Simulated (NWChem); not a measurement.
C2H6F2Si; SMILES [Si](C)(F)(F)C

Results from NWChem. All runs use the structure optimised with PBE0/def2-SVP. Level: PBE0/def2-SVP with SMD (1 M gas to 1 M solution), gas-phase geometry. Reactions with the solvent are ignored.

For solvent toluene:

* **solvation free energy (kcal/mol)**: -2.6
* **cavity-dispersion-structure term (kcal/mol)**: 0.1
* **dipole in solution (D)**: 2.82

### Question
How do the values read with solvent water instead?

### Answer
| Quantity | Result |
|---|---|
| solvation free energy (kcal/mol) | -0.4 |
| cavity-dispersion-structure term (kcal/mol) | 4.4 |
| dipole in solution (D) | 3.08 |
